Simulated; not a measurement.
# HfBr: what a guessed cell relaxes into, part 2 of 2

Aim: relax a trial structure of HfBr and see where it ends.

DFT PBE, scalar-relativistic, plane waves, PAW. Earlier steps stand in the parts before.

## Step 4: Final relaxation

The end of the coarse run is made exact in the group found at a tolerance of 0.06 Å and reduced to its primitive cell.

Contents of input.yaml:

```yaml
crystal:
  lattice:
    - [0.0, 3.0279613262, 3.0279613262]
    - [3.0279613262, 0.0, 3.0279613262]
    - [3.0279613262, 3.0279613262, 0.0]
  atoms:
    - { symbol: Hf, position: [0.25, 0.25, 0.25] }
    - { symbol: Br, position: [0.0, 0.0, 0.0] }
basis:
  ecutwfc: 420
kpoints:
  mp_grid: { grid: [16, 16, 16] }
hamiltonian:
  xc: pbe
scf:
  occupations: { method: gaussian, width: 0.1 }
output:
  forces: true
  stress: true
  eigenvalues: true
  write_density: true
  write_potential: true
  elf: true
  volumetric_format: npy
relax:
  adjacent_minimum: "off"
  f_tol: 0.01
  max_steps: 80
  cell: { stress_tol: 0.05 }
```

On the command line:

```
$ dft run input.yaml --threads 1 --pin off --max-ram 2560MiB --backend cpu --events-out ev --progress --plain --runs-dir out
```

Log:

```text
Warning: RAYON_NUM_THREADS=1 ignored (pool sized by the plan → 1); use --threads N
Engine: dft, aarch64-unknown-linux-gnu
Pseudopotentials: kind: paw
Pseudopotential: Hf, paw, valence charge 26, recommended cutoff 420 eV (normal), Hf.paw
Pseudopotential: Br, paw, valence charge 7, recommended cutoff 420 eV (normal), Br.paw
Functional definition: PBE
  parameter kappa = 0.804
  parameter beta = 0.06672455060314922
  exchange = pbe_x(kappa = kappa, mu = beta*pi^2/3)
  correlation = pbe_c(beta = beta)
Crystal: 2 atoms, lattice volume = 55.524 Å³
Basis set: ecut = 420 eV, 1067 PW (Γ), exchange–correlation on 60×60×60 points (8 copies of the dense FFT grid, shifted against one another)
Bands: 21, of which v1, the nominal top of the filled ones, is band 17 counted from 1 (16 counted from 0)
Symmetry: 24 space group operations
Space group: F-43m (ITA 216), of the structure as read, at distance tolerance 3.8e-5 Å
k-points: 145 of 4096 (time reversal used)
Non-local potential: Hf, projectors of the file, l = 0: 3, l = 1: 2, l = 2: 2, l = 3: 3
Non-local potential: Br, projectors of the file, l = 0: 2, l = 1: 2, l = 2: 2
PAW form: soft (Blöchl's): semilocal exchange-correlation on the pseudo side does not see the compensation charge
PAW one-centre angular grid: Hf, 590 points (default); XC on 64 Gauss nodes
PAW one-centre angular grid: Br, 110 points (default); XC on 64 Gauss nodes
Initial density: superposition of atomic densities (neutral atoms: chi_scale 0, normalization atom), corrected by the library's trained network
Initial wavefunctions: pseudopotential atomic-orbital guess
Functional: x = pbe(κ = 0.804, μ = 0.2195149727645171), c = pbe(β = 0.06672455060314922)
SCF iter   1: F=—  HF=-18503.167159 eV  |F-HF|=—  |Δ(HF+E_count)|=         —  Δρ=5.56e-3  dr2=1.67e-2  ethr=1.77e-3  ⟨swp⟩=6.0  Hψ=13317  notcnv=0
preconditioner: auto → LDOS  [metal: Δε(μ)=0.013 eV  Ē_g=12.426 eV  σ=0.100 eV  W_gap=0.07  n_scr=14 (ndim 8)  ℏωp=24.9 eV  f_vac=0.022  D(μ)=3.21/eV (n_scr^D=26)  β→1.0]
SCF iter   2: F=—  HF=-18503.166039 eV  |F-HF|=—  |Δ(HF+E_count)|=   1.12e-3  Δρ=7.93e-4  dr2=2.61e-4  ethr=5.07e-5  ⟨swp⟩=2.0  Hψ=4935  notcnv=0  defer=1
SCF iter   3: F=—  HF=-18503.166611 eV  |F-HF|=—  |Δ(HF+E_count)|=   5.71e-4  Δρ=6.91e-4  dr2=2.67e-4  ethr=7.91e-7  ⟨swp⟩=3.0  Hψ=6454  notcnv=0  defer=1
SCF iter   4: F=—  HF=-18503.166258 eV  |F-HF|=—  |Δ(HF+E_count)|=   3.53e-4  Δρ=1.02e-4  dr2=6.22e-6  ethr=7.91e-7  ⟨swp⟩=2.1  Hψ=5490  notcnv=0  defer=1
SCF iter   5: F=—  HF=-18503.166256 eV  |F-HF|=—  |Δ(HF+E_count)|=   2.39e-6  Δρ=1.69e-5  dr2=1.68e-7  ethr=1.88e-8  ⟨swp⟩=2.0  Hψ=5463  notcnv=0  defer=1
SCF iter   6: F=-18503.166256 eV  HF=-18503.166256 eV  |F-HF|=7.52e-9  |Δ(HF+E_count)|=   8.00e-8  Δρ=4.97e-6  dr2=1.89e-8  ethr=3.03e-10  ⟨swp⟩=11.5  Hψ=24530  notcnv=0
SCF 1 converged in 6 iterations: F = -18503.166256 eV  dr2 = 1.89e-8
relax step   1: F+E_penalty+E_count = -18503.16625578 eV  Δ(F+E_penalty+E_count) = +0.000e0 eV  max|allowed force component| = 1.110e-16 eV/Å  Δτ_max = 0.0000 Å  P = -0.324 GPa  Ω = 55.524 Å³  (6 SCF iters, dr2 threshold 1.00e-7 eV, accepted)
Crystal: 2 atoms, lattice volume = 55.105 Å³
Initial density: handed on by an earlier stage of this run
Initial wavefunctions: those handed on with the density
iter 1 solved again at ethr=1.25e-6 eV; its pass at ethr=3.10e-3 eV (dr2=4.12e-4 eV) is discarded
SCF iter   1: F=—  HF=-18503.166671 eV  |F-HF|=—  |Δ(HF+E_count)|=         —  Δρ=6.13e-4  dr2=4.08e-4  ethr=1.25e-6  ⟨swp⟩=2.0  Hψ=15666  notcnv=0
preconditioner: auto → LDOS  [metal: Δε(μ)=0.006 eV  Ē_g=12.414 eV  σ=0.100 eV  W_gap=0.03  n_scr=14 (ndim 8)  ℏωp=25.0 eV  f_vac=0.014  D(μ)=3.23/eV (n_scr^D=26)  β→1.0]
SCF iter   2: F=—  HF=-18503.166550 eV  |F-HF|=—  |Δ(HF+E_count)|=   1.21e-4  Δρ=2.44e-4  dr2=4.23e-5  ethr=1.24e-6  ⟨swp⟩=2.0  Hψ=3647  notcnv=0
SCF iter   3: F=—  HF=-18503.166550 eV  |F-HF|=—  |Δ(HF+E_count)|=   1.10e-7  Δρ=1.06e-4  dr2=1.23e-5  ethr=1.28e-7  ⟨swp⟩=2.1  Hψ=4805  notcnv=0
SCF iter   4: F=—  HF=-18503.166548 eV  |F-HF|=—  |Δ(HF+E_count)|=   1.96e-6  Δρ=3.41e-5  dr2=9.39e-7  ethr=3.72e-8  ⟨swp⟩=2.0  Hψ=4763  notcnv=0
SCF iter   5: F=—  HF=-18503.166548 eV  |F-HF|=—  |Δ(HF+E_count)|=   1.08e-7  Δρ=2.41e-5  dr2=2.81e-7  ethr=6.06e-10  ⟨swp⟩=12.8  Hψ=30628  notcnv=0
SCF iter   6: F=-18503.166547 eV  HF=-18503.166547 eV  |F-HF|=3.00e-8  |Δ(HF+E_count)|=   2.61e-7  Δρ=5.44e-6  dr2=2.43e-8  ethr=6.06e-10  ⟨swp⟩=9.7  Hψ=21906  notcnv=0
SCF 2 converged in 6 iterations: F = -18503.166547 eV  dr2 = 2.43e-8
  Residual-converged pass: ⟨swp⟩=1.0  Hψ=3628  notcnv=0  max |occ|·‖R‖ = 7.1e-9 eV (tolerance 1.0e-8 eV)  dr2=2.43e-8  dr2_onsite=3.78e-8  max |Δocc| = 1.6e-10
relax step   2: F+E_penalty+E_count = -18503.16654745 eV  Δ(F+E_penalty+E_count) = -2.917e-4 eV  max|allowed force component| = 8.818e-17 eV/Å  Δτ_max = 0.0000 Å  P = +0.146 GPa  Ω = 55.105 Å³  energy of the carried Pulay correction = +5.445e-5 eV  (6 SCF iters, dr2 threshold 2.00e-7 eV, accepted)
Crystal: 2 atoms, lattice volume = 55.235 Å³
iter 1 solved again at ethr=1.21e-7 eV; its pass at ethr=3.10e-3 eV (dr2=4.00e-5 eV) is discarded
SCF iter   1: F=—  HF=-18503.166602 eV  |F-HF|=—  |Δ(HF+E_count)|=         —  Δρ=1.91e-4  dr2=3.98e-5  ethr=1.21e-7  ⟨swp⟩=2.0  Hψ=15669  notcnv=0
preconditioner: auto → LDOS  [metal: Δε(μ)=0.015 eV  Ē_g=12.406 eV  σ=0.100 eV  W_gap=0.08  n_scr=14 (ndim 8)  ℏωp=25.0 eV  f_vac=0.015  D(μ)=3.27/eV (n_scr^D=26)  β→1.0]
SCF iter   2: F=—  HF=-18503.166589 eV  |F-HF|=—  |Δ(HF+E_count)|=   1.30e-5  Δρ=7.44e-5  dr2=3.74e-6  ethr=1.21e-7  ⟨swp⟩=2.0  Hψ=3646  notcnv=0
SCF iter   3: F=—  HF=-18503.166590 eV  |F-HF|=—  |Δ(HF+E_count)|=   3.27e-7  Δρ=3.62e-5  dr2=1.60e-6  ethr=1.13e-8  ⟨swp⟩=2.0  Hψ=4830  notcnv=0
SCF iter   4: F=—  HF=-18503.166589 eV  |F-HF|=—  |Δ(HF+E_count)|=   2.93e-7  Δρ=1.99e-5  dr2=1.57e-7  ethr=4.84e-9  ⟨swp⟩=2.0  Hψ=5404  notcnv=0
SCF iter   5: F=-18503.166589 eV  HF=-18503.166589 eV  |F-HF|=9.94e-9  |Δ(HF+E_count)|=   1.80e-7  Δρ=6.18e-6  dr2=2.79e-8  ethr=1.62e-10  ⟨swp⟩=10.4  Hψ=24072  notcnv=0
SCF 3 converged in 5 iterations: F = -18503.166589 eV  dr2 = 2.79e-8
  Residual-converged pass: ⟨swp⟩=1.0  Hψ=3633  notcnv=0  max |occ|·‖R‖ = 7.1e-9 eV (tolerance 1.0e-8 eV)  dr2=2.79e-8  dr2_onsite=1.60e-8  max |Δocc| = 1.5e-10
relax step   3: F+E_penalty+E_count = -18503.16658918 eV  Δ(F+E_penalty+E_count) = -4.173e-5 eV  max|allowed force component| = 1.084e-16 eV/Å  Δτ_max = 0.0000 Å  P = -0.002 GPa  Ω = 55.235 Å³  energy of the carried Pulay correction = +3.756e-5 eV  (5 SCF iters, dr2 threshold 5.36e-8 eV, accepted)
Initial wavefunctions: pseudopotential atomic-orbital guess (no wavefunctions were taken with the density)
iter 1 solved again at ethr=8.04e-8 eV; its pass at ethr=3.10e-3 eV (dr2=2.65e-5 eV) is discarded
SCF iter   1: F=—  HF=-18503.166554 eV  |F-HF|=—  |Δ(HF+E_count)|=         —  Δρ=7.41e-6  dr2=2.72e-8  ethr=8.04e-8  ⟨swp⟩=4.1  Hψ=24547  notcnv=0
preconditioner: auto → LDOS  [metal: Δε(μ)=0.015 eV  Ē_g=12.407 eV  σ=0.100 eV  W_gap=0.08  n_scr=14 (ndim 8)  ℏωp=25.0 eV  f_vac=0.015  D(μ)=3.26/eV (n_scr^D=26)  β→1.0]
SCF iter   2: F=—  HF=-18503.166552 eV  |F-HF|=—  |Δ(HF+E_count)|=   2.17e-6  Δρ=2.95e-6  dr2=1.01e-8  ethr=8.23e-11  ⟨swp⟩=2.8  Hψ=5763  notcnv=0
SCF iter   3: F=—  HF=-18503.166552 eV  |F-HF|=—  |Δ(HF+E_count)|=   2.04e-9  Δρ=2.50e-6  dr2=2.61e-9  ethr=3.07e-11  ⟨swp⟩=2.0  Hψ=5453  notcnv=0
SCF iter   4: F=—  HF=-18503.166552 eV  |F-HF|=—  |Δ(HF+E_count)|=   2.92e-9  Δρ=7.83e-7  dr2=5.62e-10  ethr=7.90e-12  ⟨swp⟩=2.1  Hψ=5574  notcnv=0
SCF iter   5: F=—  HF=-18503.166552 eV  |F-HF|=—  |Δ(HF+E_count)|=  1.42e-10  Δρ=2.36e-7  dr2=4.96e-11  ethr=1.70e-12  ⟨swp⟩=2.0  Hψ=4777  notcnv=0
SCF iter   6: F=-18503.166552 eV  HF=-18503.166552 eV  |F-HF|=7.28e-12  |Δ(HF+E_count)|=  7.28e-12  Δρ=5.95e-8  dr2=1.65e-12  ethr=1.00e-12  ⟨swp⟩=6.1  Hψ=14935  notcnv=0
SCF 4 converged in 6 iterations: F = -18503.166552 eV  dr2 = 1.65e-12
relax step   4: F+E_penalty+E_count = -18503.16655203 eV  Δ(F+E_penalty+E_count) = +3.715e-5 eV  max|allowed force component| = 1.032e-16 eV/Å  Δτ_max = 0.0000 Å  P = -0.001 GPa  Ω = 55.235 Å³  stress off target by 1.03e-3 GPa  SCF on the basis re-selected at this cell (its energy is not comparable with the rows above)  (6 SCF iters)
basis re-selected at this cell: Δ(F+E_penalty+E_count) = +3.715e-5 eV, ΔP = +0.000 GPa vs the last step (what re-selecting the basis moved, of the pressure what is left beyond the Pulay correction that the steps carried, after the strain that the cell walked since its last selection, with what the two solves' SCF thresholds leave and, on support functions, any second-order correction that the steps lacked; it is no measure of the basis error at this ecutwfc). This SCF's stress stands 1.03e-3 GPa from its target on what of the cell is left free (relax.cell.stress_tol is 5.00e-2 GPa) and its largest allowed force component is 1.03e-16 eV/Å (relax.f_tol is 1.00e-2 eV/Å): within both
SCF converged after 6 iterations
Free energy (F): -18503.166552 eV
Harris-Foulkes:  -18503.166552 eV  (|F-HF|=7.28e-12)
Internal energy: -18503.150249 eV  (E = F + TS)
E sigma→0 (E₀):  -18503.158400 eV
Entropy (-TS):   -0.016303 eV (-8.152 meV/atom)
Fermi energy:    11.824982 eV
--- Per-component energies (eV) ---
  E_band       = -192.800287
  E_kinetic    = 557.637954
  E_local      = -7064.585094  (includes V_loc(G=0)·N_el)
  E_nonlocal   = -1175.229876
  E_hartree    = 3220.285788
  E_xc         = -562.395626
  E_vxc        = -367.433841  (∫ρ·V_xc dr)
  E_paw        = -9172.425544  (= ΣΔE_a)
  E_vpaw       = 1416.238956  (= ΣTr[D̂ρ^β])
  E_aug_tail   = -0.000001  (compensation charges beyond the density's cutoff)
  E_ewald      = -4306.437850
  E_smearing   = -0.016303  (= −TS)
  E_closure    = 0.000000  (closes the sum)
  Σ components = -18503.166552   (vs F -18503.166552, Δ=0.00e0)
--- Forces (eV/Å), atoms counted from 1 ---
  atom   1  Hf     0.00000000    -0.00000000    -0.00000000
  atom   2  Br    -0.00000000    -0.00000000    -0.00000000
  max |Σ_I F_I| component: 2.38e-16 eV/Å
--- Stress (GPa, compression-positive) ---
       -0.001025      -0.000000      -0.000000
       -0.000000      -0.001025      -0.000000
       -0.000000      -0.000000      -0.001025
  P = ⅓ Tr σ = -0.0010 GPa (-0.010 kbar)
--- Band table (eV; the first three rows and the last of 145) ---
  k-point 0: bands = ["-51.3813", "-20.0776", "-20.0776", "-20.0776", "-6.8822", "-1.3568", "-1.3568", "-1.3568", "-1.3448", "-1.3448", "-1.3448", "-1.3265", "4.9588", "4.9588", "4.9588", "9.9104", "12.0610", "12.0610", "15.1509", "15.1509", "15.1509"]
  k-point 1: bands = ["-51.3813", "-20.0799", "-20.0779", "-20.0779", "-6.8693", "-1.3569", "-1.3567", "-1.3567", "-1.3450", "-1.3450", "-1.3448", "-1.3268", "4.9048", "4.9673", "4.9673", "10.0463", "12.0320", "12.0320", "15.0586", "15.1888", "15.1888"]
  k-point 2: bands = ["-51.3812", "-20.0866", "-20.0787", "-20.0787", "-6.8327", "-1.3572", "-1.3563", "-1.3563", "-1.3457", "-1.3457", "-1.3447", "-1.3278", "4.7661", "4.9911", "4.9911", "10.4204", "11.9659", "11.9659", "14.7882", "15.2450", "15.2450"]
  k-point 144: bands = ["-51.3802", "-20.1341", "-20.1044", "-20.0964", "-6.4283", "-1.3711", "-1.3544", "-1.3504", "-1.3498", "-1.3494", "-1.3484", "-1.3371", "4.4188", "4.6767", "5.3583", "10.3683", "11.4858", "12.7897", "13.5646", "14.5091", "16.1160"]
--- Relaxed structure (3 steps of the walk, 3 accepted, 1 SCFs on fresh bases) ---
  F+E_penalty+E_count = -18503.16655203 eV   max|allowed force component| = 1.032e-16 eV/Å   (the final SCF, on the basis selected at the relaxed cell)
  cell:  # Å, volume = 55.2345 Å³
    - [1.006335976496879e-33, 3.022689954305963, 3.022689954305963]
    - [3.022689954305963, 8.620334482215155e-34, 3.022689954305963]
    - [3.022689954305963, 3.022689954305963, 2.199568606856608e-33]
  atoms:
    - { symbol: Hf, position: [0.24999999999999997, 0.24999999999999997, 0.24999999999999997] }
    - { symbol: Br, position: [-4.505342804316202e-35, 3.630776259948941e-34, 3.4187601279811185e-34] }
```

It took 70 s on 1 thread of Arm Neoverse V2, shared host; peak memory 0.47 GiB.

Relaxation path:

| step | energy from step 1 (eV/cell) | largest force component (eV/Å) | pressure (GPa) | volume (Å³) |
| --- | --- | --- | --- | --- |
| 1 | 0.0000 | 0.0000 | -0.32 | 55.52 |
| 2 | -0.0003 | 0.0000 | 0.15 | 55.10 |
| 3 | -0.0003 | 0.0000 | 0.00 | 55.23 |
| 4 | -0.0003 | 0.0000 | 0.00 | 55.23 |

Step 1 is the start. Step 4 repeats the geometry before it on a plane-wave basis chosen anew for that cell, so its energy need not be comparable with the rows above.

Lengths and angles in the start's conventional setting:

|  | before | after | change |
| --- | --- | --- | --- |
| a (Å) | 6.056 | 6.045 | -0.2 % |
| b (Å) | 6.056 | 6.045 | -0.2 % |
| c (Å) | 6.056 | 6.045 | -0.2 % |
| volume (Å³/atom) | 27.76 | 27.62 | -0.5 % |
| shortest distance (Å) | 2.622 | 2.618 | -0.2 % |
| space group (0.01 Å) | F-43m | F-43m | same |

Forces and stress were held to the start's 24 operations: a distortion of lower symmetry was not tested.

The maps below are laid out on this run's own conventional cell (a, b, c = 6.045, 6.045, 6.045 Å).

Density in a lattice plane of the grid's cell (edges 6.05 and 6.05 Å, at 0.000 of the third edge), which holds Br.

Values in e/Å³, 12 rows by 12 columns:
```
1.00 1.08 0.44 0.12 0.07 0.06 0.06 0.06 0.07 0.12 0.44 1.08
0.60 0.44 0.20 0.10 0.08 0.07 0.07 0.07 0.08 0.10 0.20 0.44
0.14 0.12 0.10 0.10 0.10 0.12 0.14 0.12 0.10 0.10 0.10 0.12
0.07 0.07 0.08 0.10 0.20 0.44 0.60 0.44 0.20 0.10 0.08 0.07
0.06 0.06 0.07 0.12 0.44 1.08 1.00 1.08 0.44 0.12 0.07 0.06
0.06 0.06 0.07 0.14 0.60 1.00 0.07 1.00 0.60 0.14 0.07 0.06
0.06 0.06 0.07 0.12 0.44 1.08 1.00 1.08 0.44 0.12 0.07 0.06
0.07 0.07 0.08 0.10 0.20 0.44 0.60 0.44 0.20 0.10 0.08 0.07
0.14 0.12 0.10 0.10 0.10 0.12 0.14 0.12 0.10 0.10 0.10 0.12
0.60 0.44 0.20 0.10 0.08 0.07 0.07 0.07 0.08 0.10 0.20 0.44
1.00 1.08 0.44 0.12 0.07 0.06 0.06 0.06 0.07 0.12 0.44 1.08
0.07 1.00 0.60 0.14 0.07 0.06 0.06 0.06 0.07 0.14 0.60 1.00
```
Columns run along the first of these edges and rows up along the second, over one cell in 12 and 12 even steps from the bottom left corner. Atoms in the plane (fractional): Br at (0.00, 0.00), Br at (0.50, 0.50).

ELF in the same plane.

Values, 12 rows by 12 columns:
```
0.41 0.78 0.72 0.26 0.25 0.43 0.49 0.43 0.25 0.26 0.72 0.79
0.79 0.72 0.38 0.14 0.16 0.25 0.28 0.25 0.16 0.14 0.38 0.72
0.33 0.26 0.14 0.10 0.14 0.26 0.33 0.26 0.14 0.10 0.14 0.26
0.28 0.25 0.16 0.14 0.38 0.72 0.79 0.72 0.38 0.14 0.16 0.25
0.49 0.42 0.25 0.26 0.72 0.78 0.41 0.78 0.72 0.26 0.25 0.43
0.57 0.49 0.28 0.33 0.79 0.41 0.02 0.41 0.79 0.33 0.28 0.49
0.49 0.43 0.25 0.26 0.72 0.79 0.41 0.78 0.72 0.26 0.25 0.43
0.28 0.25 0.16 0.14 0.38 0.72 0.79 0.72 0.38 0.14 0.16 0.25
0.33 0.26 0.14 0.10 0.14 0.26 0.33 0.26 0.14 0.10 0.14 0.26
0.79 0.72 0.38 0.14 0.16 0.25 0.28 0.25 0.16 0.14 0.38 0.72
0.41 0.78 0.72 0.26 0.25 0.43 0.49 0.42 0.25 0.26 0.72 0.78
0.02 0.41 0.79 0.33 0.28 0.49 0.57 0.49 0.28 0.33 0.79 0.41
```
Columns run along the first of these edges and rows up along the second, over one cell in 12 and 12 even steps from the bottom left corner. Atoms in the plane (fractional): Br at (0.00, 0.00), Br at (0.50, 0.50).

Both are smooth fields of the valence electrons: close to the nuclei they are not physical.

The highest ELF values outside the cores: 0.89 on the Br–Hf line, 0.9 Å from Br; 0.57 between the atoms, 2.6 Å from Hf.

## Step 5: Changed: mp_grid.grid [20, 20, 20], pseudopotentials.kind paw, pseudopotentials.source jth, hubbard.sites [{species: Hf, l: d, u_eff: 8.0}], hubbard.double_counting fll, ecutwfc left out

Contents of input.yaml:

```yaml
crystal:
  lattice:
    - [0.0, 3.0226899543, 3.0226899543]
    - [3.0226899543, 0.0, 3.0226899543]
    - [3.0226899543, 3.0226899543, 0.0]
  atoms:
    - { symbol: Hf, position: [0.25, 0.25, 0.25] }
    - { symbol: Br, position: [0.0, 0.0, 0.0] }
kpoints:
  mp_grid: { grid: [20, 20, 20] }
hamiltonian:
  xc: pbe
  pseudopotentials: { kind: paw, source: jth }
  hubbard: { sites: [{ species: Hf, l: d, u_eff: 8.0 }], double_counting: fll }
scf:
  occupations: { method: gaussian, width: 0.1 }
output:
  forces: true
  eigenvalues: true
  stress: true
```

On the command line:

```
$ dft run input.yaml --threads 1 --pin off --max-ram 2560MiB --backend cpu --events-out ev --progress --plain --runs-dir out
```

Log (excerpt; [...] marks lines left out):

```text
Warning: <dir> the checks of this Hf dataset prove no rule for summing its radial tables, as where they were carried onto another mesh than they were made on, and Gregory's rule is taken, under which a leading mesh point left out moves its sums only by what lay on the interval it spanned. [...]
Warning: <dir> the checks of this Br dataset prove no rule for summing its radial tables, as where they were carried onto another mesh than they were made on, and Gregory's rule is taken, under which a leading mesh point left out moves its sums only by what lay on the interval it spanned. [...]
Warning: RAYON_NUM_THREADS=1 ignored (pool sized by the plan → 1); use --threads N
Hf: projections on atomic orbitals take those of the free atom [Kr 4d10 4f14] 5s2 5p6 5d2 6s2 6p0, of charge +0.00 (hamiltonian.pseudopotentials.projection_atoms); the dataset's partial waves leave at most 2.3e-6 of an orbital's norm unspanned inside its sphere
Br: projections on atomic orbitals take those of the free atom [Ar 3d10] 4s2 4p5, of charge +0.00 (hamiltonian.pseudopotentials.projection_atoms); the dataset's partial waves leave at most 8.1e-8 of an orbital's norm unspanned inside its sphere
[...]
Symmetry: 24 space group operations
Space group: F-43m (ITA 216), of the structure as read, at distance tolerance 3.8e-5 Å
k-points: 256 of 8000 (time reversal used)
[...]
SCF iter   1: F=—  HF=-12243.628580 eV  |F-HF|=—  |Δ(HF+E_count)|=         —  Δρ=3.10e-2  dr2=8.39e-1  ethr=3.10e-3  ⟨swp⟩=8.5  Hψ=28238  notcnv=0
[...]
SCF iter  10: F=-12243.625884 eV  HF=-12243.625884 eV  |F-HF|=2.67e-10  |Δ(HF+E_count)|=   2.66e-7  Δρ=4.69e-6  dr2=2.54e-8  ethr=5.26e-10  ⟨swp⟩=8.3  Hψ=22833  notcnv=0
[...]
SCF converged after 10 iterations
Free energy (F): -12243.625884 eV
[...]
E sigma→0 (E₀):  -12243.612667 eV
Entropy (-TS):   -0.026434 eV (-13.217 meV/atom)
Fermi energy:    11.316451 eV
[...]
--- Forces (eV/Å), atoms counted from 1 ---
  atom   1  Hf     0.00000000    -0.00000000     0.00000000
  atom   2  Br     0.00000000    -0.00000000     0.00000000
[...]
--- Stress (GPa, compression-positive) ---
       10.489203      -0.000000       0.000000
       -0.000000      10.489203       0.000000
        0.000000       0.000000      10.489203
  P = ⅓ Tr σ = 10.4892 GPa (104.892 kbar)
--- Band table (eV; the first three rows and the last of 256) ---
  k-point 0: bands = ["-54.5274", "-23.0878", "-23.0878", "-23.0878", "-8.5303", "3.4052", "3.4052", "3.4052", "7.9173", "12.6781", "12.6781", "13.6298", "13.6298", "13.6298"]
[...]
Occupation matrices written to <dir>
```

It took 78 s on 1 thread of Arm Neoverse V2, shared host; peak memory 1.6 GiB.

```tsv
run	ending	energy change	pressure (GPa)	gap (eV)	force (eV/Å)	cycles	time
step 4	converged	-	0.0	0.00	0.00	-	70 s
variant	converged	not comparable	10.5	0.00	0.00	10	78 s
```

After a change of potentials the difference of the totals has no physical meaning; the pressure goes from 0.0 to 10.5 GPa. The k-point mesh, Hubbard U, double counting of the Hubbard term and cutoff changed too.

## Step 6: What came out

The summary covers parts 1 to 2. Changes of volume or cell count from the first structure of part 1.

```
                              quantity                                                                      value
symmetry at the end (tolerance 0.05 Å)                                                space group F-43m (No. 216)
                     conventional cell  a = 6.045 Å, b = 6.045 Å, c = 6.045 Å, α = 90.00°, β = 90.00°, γ = 90.00°
                                volume                                                              27.62 Å³/atom
              energy over the elements                                                              +0.69 eV/atom
                       gap on the mesh                                                               none (metal)
```

In words: The space group F-43m (No. 216) is kept, and the volume per atom shrinks by 13.0 % from the first guess. The formation energy is positive, so the separate elements lie lower. No finished test with a distortion of lower symmetry is shown, so the end may be a saddle point. Spin-orbit coupling is left out for Hf. The final runs have no spin polarisation, so a magnetic state may lie lower.
